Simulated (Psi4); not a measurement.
**GaH5O (SMILES [OH2+][GaH3-]) at CAM-B3LYP/aug-cc-pVDZ**

Aim: the vertical ionisation energy of GaH5O at CAM-B3LYP/aug-cc-pVDZ, from 2 runs. 

Program for the calculation: Psi4 1.11.

1 further run of the same task is left out (set aside as unsound or not needed).

## 1. Starting point

The species is GaH5O (7 atoms), meant as a singlet with charge 0. SMILES: `[OH2+][GaH3-]`. The coordinates come from a PBE0-D4/def2-TZVP relaxation.

Bond lengths: O1–Ga2 2.197 Å, O1–H3 0.963 Å, O1–H4 0.962 Å, Ga2–H5 1.570 Å, Ga2–H6 1.580 Å, Ga2–H7 1.581 Å. Angles: O1–Ga2–H5 99.8°, O1–Ga2–H6 93.8°, O1–Ga2–H7 94.4°, Ga2–O1–H3 108.3°, Ga2–O1–H4 109.4°, H5–Ga2–H6 119.5°, H5–Ga2–H7 119.2°, H6–Ga2–H7 118.0°, H3–O1–H4 106.7°.

## 2. Energy and gradient at CAM-B3LYP/aug-cc-pVDZ

gah5o.in

```
memory 1600 MB

molecule {
  O     -0.245000    -1.218100    -0.170400
  Ga     0.157500     0.941300    -0.135800
  H     -0.952900    -1.404300     0.454600
  H      0.531600    -1.693700     0.141100
  H      0.082000     1.250600    -1.673300
  H     -1.084700     1.265700     0.785600
  H      1.572600     0.790500     0.552500
  symmetry c1
}

set {
  puream true
  e_convergence 1e-09
  d_convergence 1e-08
  scf_type pk
  dft_radial_points 99
  dft_spherical_points 590
}

e_tot, wfn = gradient('cam-b3lyp/aug-cc-pVDZ', return_wfn=True)
oeprop(wfn, 'QUADRUPOLE', 'LOWDIN_CHARGES', 'MULLIKEN_CHARGES')
```

Run with:

```sh
psi4 gah5o.in gah5o.out -n 1
```

gah5o.out:

```text
[...]
  Running in c1 symmetry.
[...]
  Nuclear repulsion =  118.447812025658294
[...]
  Multiplicity = 1
[...]
  Nalpha       = 22
  Nbeta        = 22
[...]
    Number of basis functions: 104
[...]
   @RKS iter   1: -2002.13972429785440   -3.16332e+00   1.26933e-02 ADIIS/DIIS
[...]
   @RKS iter  10: -2003.13807385978498   -1.95541e-11   9.14726e-09 DIIS
[...]
  @RKS Final Energy: -2003.13807385978498
   => Energetics <=
    Nuclear Repulsion Energy =            118.4478120256582940
    One-Electron Energy =               -3025.8962573993903789
    Two-Electron Energy =                 970.4171233220404247
    DFT Exchange-Correlation Energy =     -66.1067518080931222
    Empirical Dispersion Energy =           0.0000000000000000
    VV10 Nonlocal Energy =                  0.0000000000000000
    Total Energy =                      -2003.1380738597849813
[...]
  -Total Gradient:
     Atom            X                  Y                   Z
    ------   -----------------  -----------------  -----------------
       1        0.000233990679    -0.001374538762     0.002696769096
       2       -0.000402727010    -0.002366367674     0.000130810635
       3        0.002515296389     0.001204081452    -0.001926790369
       4       -0.002420843001     0.002102177571    -0.000960074873
       5       -0.000035140831     0.000331373316    -0.001401253688
       6       -0.001101251086     0.000263429375     0.000823671733
       7        0.001210410044    -0.000160948934     0.000637060732
[...]
 Multipole Moments:
 ------------------------------------------------------------------------------------
     Multipole            Electronic (a.u.)      Nuclear  (a.u.)        Total (a.u.)
 ------------------------------------------------------------------------------------
 L = 1.  Multiply by 2.5417464519 to convert [e a0] to [Debye]
 Dipole X            :          0.6084517           -0.7466433           -0.1381916
 Dipole Y            :          3.6735192           -5.0310263           -1.3575071
 Dipole Z            :         -0.3732367            0.8886839            0.5154472
 Magnitude           :                                                    1.4586323
 L = 2.  Multiply by 1.3450342976 to convert [e a0^2] to [Debye ang]
 Quadrupole XX       :        -41.0648457           21.0170439          -20.0478018
 Quadrupole XY       :        -20.9837876           21.5932423            0.6094547
[...]
  Mulliken Charges: (a.u.)
   Center  Symbol    Alpha    Beta     Spin     Total
       1     O     4.03898  4.03898  0.00000 -0.07796
       2    GA    15.84258 15.84258  0.00000 -0.68516
       3     H     0.42425  0.42425  0.00000  0.15150
       4     H     0.42637  0.42637  0.00000  0.14726
       5     H     0.41218  0.41218  0.00000  0.17564
       6     H     0.42925  0.42925  0.00000  0.14150
       7     H     0.42639  0.42639  0.00000  0.14721
   Total alpha = 22.00000, Total beta = 22.00000, Total charge = -0.00000
  Lowdin Charges: (a.u.)
[...]
```

Wall time 58 s (1 thread of AMD EPYC 9R45 (Zen 5), shared host); peak memory 1 GiB.

## 3. The doublet cation: the energy at UCAM-B3LYP/aug-cc-pVDZ

input.json

```json
{
  "schema_name": "qcschema_input",
  "schema_version": 1,
  "molecule": {
    "schema_name": "qcschema_molecule",
    "schema_version": 2,
    "symbols": ["O", "Ga", "H", "H", "H", "H", "H"],
    "geometry": [-0.4629829, -2.30187539, -0.32200933, 0.29763186, 1.7787992, -0.25662481, -1.80072002, -2.6537424, 0.8590695, 1.00457841, -3.20062914, 0.26664036, 0.15495754, 2.36329149, -3.16207872, -2.04978593, 2.39182636, 1.48456884, 2.9717833, 1.4938285, 1.04407368],
    "molecular_charge": 1,
    "molecular_multiplicity": 2,
    "fix_symmetry": "c1"
  },
  "driver": "energy",
  "model": {
    "method": "cam-b3lyp",
    "basis": "aug-cc-pVDZ"
  },
  "keywords": {
    "reference": "uks",
    "puream": true,
    "e_convergence": 1e-09,
    "d_convergence": 1e-08,
    "scf_type": "pk",
    "dft_radial_points": 99,
    "dft_spherical_points": 590,
    "maxiter": 200,
    "scf_properties": ["LOWDIN_CHARGES", "DIPOLE", "MULLIKEN_CHARGES"]
  }
}
```

Run with:

```sh
psi4 --qcschema input.json -n 1 --memory 1600MB
```

stdout:

```text
[...]
  Running in c1 symmetry.
[...]
  Nuclear repulsion =  118.447812158767221
[...]
  Multiplicity = 2
[...]
  Nalpha       = 22
  Nbeta        = 21
[...]
    Number of basis functions: 104
[...]
   @UKS iter   1: -2001.92352699822140   -2.94712e+00   1.17937e-02 DIIS/ADIIS
[...]
   @UKS iter  19: -2002.75766091212859   -1.93040e-10   6.30195e-09 DIIS
[...]
   @S^2 Observed:                7.654990952E-01
[...]
    Orbital Energies [Eh]
    ---------------------
    Alpha Occupied:
       1A   -372.930869     2A    -46.286180     3A    -41.041987
       4A    -41.041820     5A    -41.039574     6A    -19.502589
       7A     -5.848348     8A     -4.134756     9A     -4.133225
      10A     -4.125935    11A     -1.370113    12A     -1.186213
      13A     -1.180629    14A     -1.178499    15A     -1.174840
      16A     -1.172850    17A     -0.870900    18A     -0.821206
      19A     -0.731274    20A     -0.689216    21A     -0.640711
      22A     -0.599458
    Alpha Virtual:
      23A     -0.197354    24A     -0.140698    25A     -0.130556
[...]
  @UKS Final Energy: -2002.75766091212859
   => Energetics <=
    Nuclear Repulsion Energy =            118.4478121587672206
    One-Electron Energy =               -3014.3359184351411386
    Two-Electron Energy =                 959.0599142120805709
    DFT Exchange-Correlation Energy =     -65.9294688478351105
    Empirical Dispersion Energy =           0.0000000000000000
    VV10 Nonlocal Energy =                  0.0000000000000000
    Total Energy =                      -2002.7576609121285856
[...]
 Multipole Moments:
 ------------------------------------------------------------------------------------
     Multipole            Electronic (a.u.)      Nuclear  (a.u.)        Total (a.u.)
 ------------------------------------------------------------------------------------
 L = 1.  Multiply by 2.5417464519 to convert [e a0] to [Debye]
 Dipole X            :          0.8600812           -0.7466433            0.1134379
 Dipole Y            :          4.3393506           -5.0310263           -0.6916757
 Dipole Z            :         -0.8197067            0.8886839            0.0689773
 Magnitude           :                                                    0.7043020
[...]
  Mulliken Charges: (a.u.)
   Center  Symbol    Alpha    Beta     Spin     Total
       1     O     4.05459  4.02020  0.03438 -0.07479
       2    GA    15.64601 15.45231  0.19370 -0.09832
       3     H     0.40722  0.41013 -0.00291  0.18265
       4     H     0.41027  0.41420 -0.00393  0.17553
       5     H     0.57134  0.08747  0.48386  0.34119
       6     H     0.42556  0.34890  0.07666  0.22554
       7     H     0.48502  0.26679  0.21823  0.24819
   Total alpha = 22.00000, Total beta = 21.00000, Total charge =  1.00000
  Lowdin Charges: (a.u.)
[...]
```

The result, in JSON:

```text
{
 "driver": "energy",
 "model": {
  "method": "cam-b3lyp",
  "basis": "aug-cc-pVDZ"
 },
 "success": true,
 "return_result": -2002.7576609121286,
 "properties": {
  "calcinfo_nbasis": 104,
  "calcinfo_nmo": 104,
  "calcinfo_nalpha": 22,
  "calcinfo_nbeta": 21,
  "calcinfo_natom": 7,
  "nuclear_repulsion_energy": 118.44781215876722,
  "return_energy": -2002.7576609121286,
  "scf_one_electron_energy": -3014.335918435141,
  "scf_two_electron_energy": 959.0599142120806,
  "scf_xc_energy": -65.92946884783511,
  "scf_dipole_moment": [0.1134379399800498, -0.6916757341540807, 0.06897727593017933],
  "scf_total_energy": -2002.7576609121286,
  "scf_iterations": 19
 }
}
```

Wall time 52 s (1 thread of AMD EPYC 9R45 (Zen 5), shared host); peak memory 1 GiB.

## 4. Outcome

At CAM-B3LYP/aug-cc-pVDZ:

| quantity | value |
| --- | --- |
| singlet GaH5O: total energy | -2003.13807 Eh |
| singlet GaH5O: dipole moment | 3.71 D |
| singlet GaH5O: HOMO energy | -9.17 eV |
| singlet GaH5O: LUMO energy | -0.52 eV |
| singlet GaH5O: HOMO–LUMO gap | 8.65 eV |
| singlet GaH5O: largest force on an atom | 0.174 eV/Å |
| doublet cation: total energy | -2002.75766 Eh |
| doublet cation: HOMO energy (highest over α and β) | -15.49 eV |
| doublet cation: LUMO energy (lowest over α and β) | -11.53 eV |
| doublet cation: ⟨S²⟩ | 0.765 |
| vertical ionisation energy (to the doublet cation) | 10.352 eV |

In words: The vertical ionisation energy comes to 10.35 eV (999 kJ/mol). The negative HOMO energy of the first species, 9.17 eV, lies 1.18 eV below that difference. Mulliken charges (singlet GaH5O) run from -0.69 on Ga2 to +0.18 on H5; in a basis this large or diffuse they mean little. Mulliken charges (doublet cation) run from -0.10 on Ga2 to +0.34 on H5; in a basis this large or diffuse they mean little.
